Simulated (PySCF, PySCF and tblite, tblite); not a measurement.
**C5H10BNSi: a path driven as ring inversion, and NMR exchange**

How fast is ring inversion in C5H10BNSi (`NB1C=CC[SiH2]C=C1`), and when do the exchanging lines merge?

Programs: PySCF 2.14.0 with density-fitted response routines of our own, and tblite 0.8.0. All values are computed, except where a source is named. Atoms count from 0 throughout.

### 1 The molecule as given

18 atoms, charge 0, multiplicity 1; geometry from: force field or distance geometry start.

Bonds of the start (Å): B1–C2 1.59, B1–C7 1.59, C2–C3 1.35, C2–H10 1.08, C3–C4 1.48, C3–H11 1.10, C4–H12 1.11, C4–H13 1.12, C4–Si5 1.85, C6–C7 1.34, C6–H16 1.08, C7–H17 1.08, N0–B1 1.54, N0–H8 1.04, N0–H9 1.04, Si5–C6 1.85, Si5–H14 1.47, Si5–H15 1.47.

### 2 GFN2-xTB relaxation, start minimum

Job settings and geometry (Å):

```
{"job": {"xc": "GFN2-xTB", "basis": "xTB", "kind": "relax"}, "charge": 0, "multiplicity": 1}
N      2.811000    -0.789900    -0.458100
B      1.350700    -0.368900    -0.228300
C      0.409700    -1.508700     0.356300
C     -0.942500    -1.554800     0.295100
C     -1.823200    -0.533600    -0.323000
Si    -1.650800     1.067500     0.586700
C     -0.103800     1.839900    -0.057300
C      1.030500     1.184100    -0.356700
H      3.382100    -0.356300     0.300900
H      3.105800    -0.363100    -1.356300
H      0.909600    -2.364300     0.777500
H     -1.431300    -2.440200     0.728700
H     -2.885600    -0.859400    -0.258200
H     -1.547500    -0.394200    -1.401100
H     -1.527700     0.812500     2.032900
H     -2.792100     1.952700     0.331800
H     -0.144500     2.909000    -0.234300
H      1.840900     1.773900    -0.748200
```

On the command line:

```bash
$ OMP_NUM_THREADS=1 python ens_run.py task.json out
```

This one command runs the whole study; its stages follow in the order run.

Standard output:

```text
step      E/eV     max force
  0    -587.60615    1.603
  1    -587.75127    1.022
  2    -587.80556    0.566
  3    -587.82955    0.507
  4    -587.84982    0.375
  5    -587.86645    0.396
  6    -587.88308    0.424
  7    -587.90727    0.600
  8    -587.93835    0.704
  9    -587.97675    0.731
 10    -588.02535    0.775
 11    -588.08963    0.676
 12    -588.16214    1.041
 13    -588.20536    1.763
 14    -588.19420    2.353
 15    -588.37857    0.844
 16    -588.44561    0.545
 17    -588.56487    0.914
 18    -588.59189    0.403
 19    -588.62938    0.461
 20    -588.66767    0.415
 21    -588.69175    0.430
 22    -588.70668    0.319
 23    -588.71809    0.458
 24    -588.73179    0.375
 25    -588.74250    0.267
 26    -588.75410    0.195
 27    -588.75873    0.176
 28    -588.76571    0.210
 29    -588.76956    0.157
 30    -588.77288    0.203
 31    -588.77559    0.164
 32    -588.77873    0.164
 33    -588.78161    0.136
 34    -588.78362    0.095
 35    -588.78508    0.095
 36    -588.78623    0.097
 37    -588.78746    0.093
 38    -588.78850    0.059
 39    -588.78914    0.052
 40    -588.78953    0.048
 41    -588.78994    0.053
 42    -588.79050    0.057
 43    -588.79108    0.053
 44    -588.79155    0.054
 45    -588.79191    0.046
 46    -588.79224    0.041
 47    -588.79257    0.041
 48    -588.79286    0.041
 49    -588.79313    0.045
 50    -588.79345    0.046
 51    -588.79387    0.044
 52    -588.79436    0.042
 53    -588.79476    0.036
 54    -588.79501    0.032
 55    -588.79518    0.029
 56    -588.79536    0.029
 57    -588.79556    0.028
 58    -588.79576    0.028
 59    -588.79594    0.026
 60    -588.79610    0.025
 61    -588.79625    0.026
 62    -588.79641    0.029
 63    -588.79659    0.028
 64    -588.79678    0.030
 65    -588.79698    0.036
 66    -588.79716    0.037
 67    -588.79734    0.035
 68    -588.79755    0.034
 69    -588.79781    0.040
 70    -588.79808    0.034
 71    -588.79829    0.034
 72    -588.79847    0.034
 73    -588.79867    0.037
 74    -588.79895    0.049
 75    -588.79928    0.045
 76    -588.79954    0.039
 77    -588.79972    0.029
 78    -588.79988    0.032
 79    -588.80008    0.038
 80    -588.80036    0.043
 81    -588.80071    0.042
 82    -588.80112    0.056
 83    -588.80160    0.060
 84    -588.80211    0.062
 85    -588.80253    0.051
 86    -588.80281    0.042
 87    -588.80302    0.038
 88    -588.80324    0.041
 89    -588.80347    0.039
 90    -588.80368    0.037
 91    -588.80383    0.030
 92    -588.80399    0.044
 93    -588.80425    0.051
 94    -588.80464    0.065
 95    -588.80511    0.058
 96    -588.80554    0.044
 97    -588.80594    0.052
 98    -588.80640    0.044
 99    -588.80692    0.068
100    -588.80737    0.056
101    -588.80771    0.063
102    -588.80814    0.055
103    -588.80876    0.051
104    -588.80955    0.056
105    -588.81062    0.079
106    -588.81197    0.077
107    -588.81315    0.090
108    -588.81350    0.148
109    -588.81499    0.105
110    -588.81565    0.063
111    -588.81644    0.048
112    -588.81684    0.039
113    -588.81706    0.027
114    -588.81721    0.028
115    -588.81737    0.042
116    -588.81752    0.034
117    -588.81769    0.038
118    -588.81788    0.025
119    -588.81802    0.023
120    -588.81812    0.025
121    -588.81821    0.024
122    -588.81830    0.023
123    -588.81840    0.026
124    -588.81849    0.025
125    -588.81856    0.021
126    -588.81862    0.019
127    -588.81866    0.014
128    -588.81869    0.010
129    -588.81871    0.008
130    -588.81872    0.008
131    -588.81873    0.008
132    -588.81874    0.008
133    -588.81874    0.005
134    -588.81875    0.005
135    -588.81875    0.004
136    -588.81875    0.004
137    -588.81875    0.005
138    -588.81876    0.005
139    -588.81876    0.005
140    -588.81876    0.004
141    -588.81877    0.004
142    -588.81877    0.004
143    -588.81877    0.005
144    -588.81878    0.005
145    -588.81878    0.004
146    -588.81878    0.002
```

It took 1.1 s on 1 thread of Intel Xeon Platinum 8488C, shared host.

The energy fell by 1.213 eV, and the atoms moved 0.59 Å (root mean square).

### 3 Relaxed scan, ring torsion 0 driven

Job settings and geometry (Å):

```
{"job": {"xc": "GFN2-xTB", "basis": "xTB", "coordinate": [["t", [7, 1, 2, 3], 1.0]], "kind": "drive"}, "charge": 0, "multiplicity": 1}
N      2.530787    -0.645682    -0.830078
B      1.372812    -0.249352    -0.167848
C      0.536800    -1.350922     0.564031
C     -0.781386    -1.523731     0.518179
C     -1.708269    -0.677501    -0.287534
Si    -1.745657     1.104358     0.386257
C     -0.069032     1.913453     0.137203
C      1.088553     1.291151    -0.104128
H      2.821431    -1.605314    -0.915211
H      3.144266    -0.007978    -1.310078
H      1.102732    -2.063611     1.157945
H     -1.250567    -2.320876     1.085575
H     -2.707661    -1.110958    -0.291374
H     -1.367125    -0.640267    -1.323269
H     -2.112696     1.098785     1.811007
H     -2.756217     1.868855    -0.366753
H     -0.070568     3.000417     0.179483
H      1.963038     1.925491    -0.255065
```

Standard output:

```text
point  coordinate     E/eV
  0     39.300     -588.81000
  1     26.300     -588.79675
  2     13.200     -588.78300
  3      0.200     -588.76901
  4    -12.900     -588.75370
  5    -26.000     -588.73781
  6    -39.000     -588.72016
  7    -51.900     -588.69558
```

Wall time 2.8 s (1 thread of Intel Xeon Platinum 8488C, shared host).

The highest point is number 7, 2.6 kcal/mol above the first.

### 4 Relaxed scan, ring torsion 2 driven

Job settings and geometry (Å):

```
{"job": {"xc": "GFN2-xTB", "basis": "xTB", "coordinate": [["t", [2, 3, 4, 5], 1.0]], "kind": "drive"}, "charge": 0, "multiplicity": 1}
N      2.531069    -0.640941    -0.824556
B      1.371566    -0.245094    -0.164565
C      0.540389    -1.344386     0.576171
C     -0.776934    -1.523754     0.530195
C     -1.706987    -0.687903    -0.282769
Si    -1.752833     1.098513     0.378556
C     -0.080254     1.913563     0.122137
C      1.080144     1.294514    -0.114032
H      2.826584    -1.599729    -0.902983
H      3.140692    -0.003489    -1.309849
H      1.108794    -2.049676     1.176415
H     -1.243143    -2.318484     1.103458
H     -2.704383    -1.126061    -0.284248
H     -1.365073    -0.656618    -1.318495
H     -2.117513     1.101868     1.803846
H     -2.769129     1.852350    -0.377617
H     -0.087111     3.000840     0.154429
H      1.951436     1.931616    -0.271660
```

Standard output:

```text
point  coordinate     E/eV
  0    -53.600     -588.79331
  1    -40.400     -588.74381
  2    -27.000     -588.68705
  3    -13.600     -588.64447
  4     -0.000     -588.62642
  5     13.500     -588.63358
  6     27.000     -588.66894
  7     40.500     -588.73387
  8     53.500     -588.79325
  9     66.300     -588.81576
```

Run time: 3.7 s. Hardware: 1 thread of Intel Xeon Platinum 8488C, shared host.

The highest point is number 4, 3.8 kcal/mol above the first.

### 5 Nudged elastic band, leg 1

Job settings and geometry (Å):

```
{"job": {"xc": "GFN2-xTB", "basis": "xTB", "kind": "neb"}, "charge": 0, "multiplicity": 1}
N      2.530787    -0.645682    -0.830078
B      1.372812    -0.249352    -0.167848
C      0.536800    -1.350922     0.564031
C     -0.781386    -1.523731     0.518179
C     -1.708269    -0.677501    -0.287534
Si    -1.745657     1.104358     0.386257
C     -0.069032     1.913453     0.137203
C      1.088553     1.291151    -0.104128
H      2.821431    -1.605314    -0.915211
H      3.144266    -0.007978    -1.310078
H      1.102732    -2.063611     1.157945
H     -1.250567    -2.320876     1.085575
H     -2.707661    -1.110958    -0.291374
H     -1.367125    -0.640267    -1.323269
H     -2.112696     1.098785     1.811007
H     -2.756217     1.868855    -0.366753
H     -0.070568     3.000417     0.179483
H      1.963038     1.925491    -0.255065
```

Standard output:

```text
image   E - E0 / eV
  0       0.0000
  1       0.0417
  2       0.1087
  3       0.0478
  4       0.1185
  5       0.1812
  6       0.0000
```

It took 3 s on 1 thread of Intel Xeon Platinum 8488C, shared host; peak memory 0.2 GiB.

The highest point is number 5, 4.2 kcal/mol above the first.

### 6 Saddle search, leg 1

Job settings and geometry (Å):

```
{"job": {"xc": "GFN2-xTB", "basis": "xTB", "kind": "saddle"}, "charge": 0, "multiplicity": 1}
N      2.783734    -0.540576    -0.036066
B      1.432743    -0.224575    -0.180233
C      0.475556    -1.452588    -0.274621
C     -0.830727    -1.636092    -0.095012
C     -1.903237    -0.694334     0.344196
Si    -1.698616     1.200976     0.288794
C     -0.042462     1.928385    -0.188749
C      1.123148     1.297879    -0.336540
H      3.129067    -1.480672     0.063948
H      3.514130     0.150143     0.011831
H      1.009938    -2.364896    -0.540014
H     -1.220817    -2.644212    -0.232880
H     -2.156002    -0.974509     1.372640
H     -2.796947    -0.942912    -0.236875
H     -2.045462     1.724646     1.625874
H     -2.691628     1.730049    -0.667497
H     -0.067502     3.007036    -0.328217
H      1.985086     1.916250    -0.590580
```

Standard output:

```text
step      E/eV     max force
  0    -588.63758   0.0201
  1    -588.63707   0.0369
  2    -588.63797   0.0786
  3    -588.63751   0.0164
  4    -588.63854   0.0244
  5    -588.64058   0.0255
  6    -588.64319   0.0098
  7    -588.64671   0.0310
  8    -588.64463   0.0088
  9    -588.64663   0.0100
 10    -588.64861   0.0114
 11    -588.65056   0.0086
 12    -588.65318   0.0187
 13    -588.65568   0.0217
 14    -588.65803   0.0229
 15    -588.66018   0.0229
 16    -588.66211   0.0116
 17    -588.66426   0.0405
 18    -588.66308   0.0054
 19    -588.66426   0.0128
 20    -588.66526   0.0149
 21    -588.66607   0.0077
 22    -588.66679   0.0261
 23    -588.66642   0.0033
lowest wavenumbers (cm-1): -96.2 44.8 164.6 215.8 257.5 297.2
```

Wall time 9.8 s (1 thread of Intel Xeon Platinum 8488C, shared host); peak memory 0.2 GiB.

Point group C1; 1 imaginary mode, 96i cm⁻¹, carried by C4, H12, H13, Si5. Steps downhill from it reached both ends.

[end of part 1 of 2]
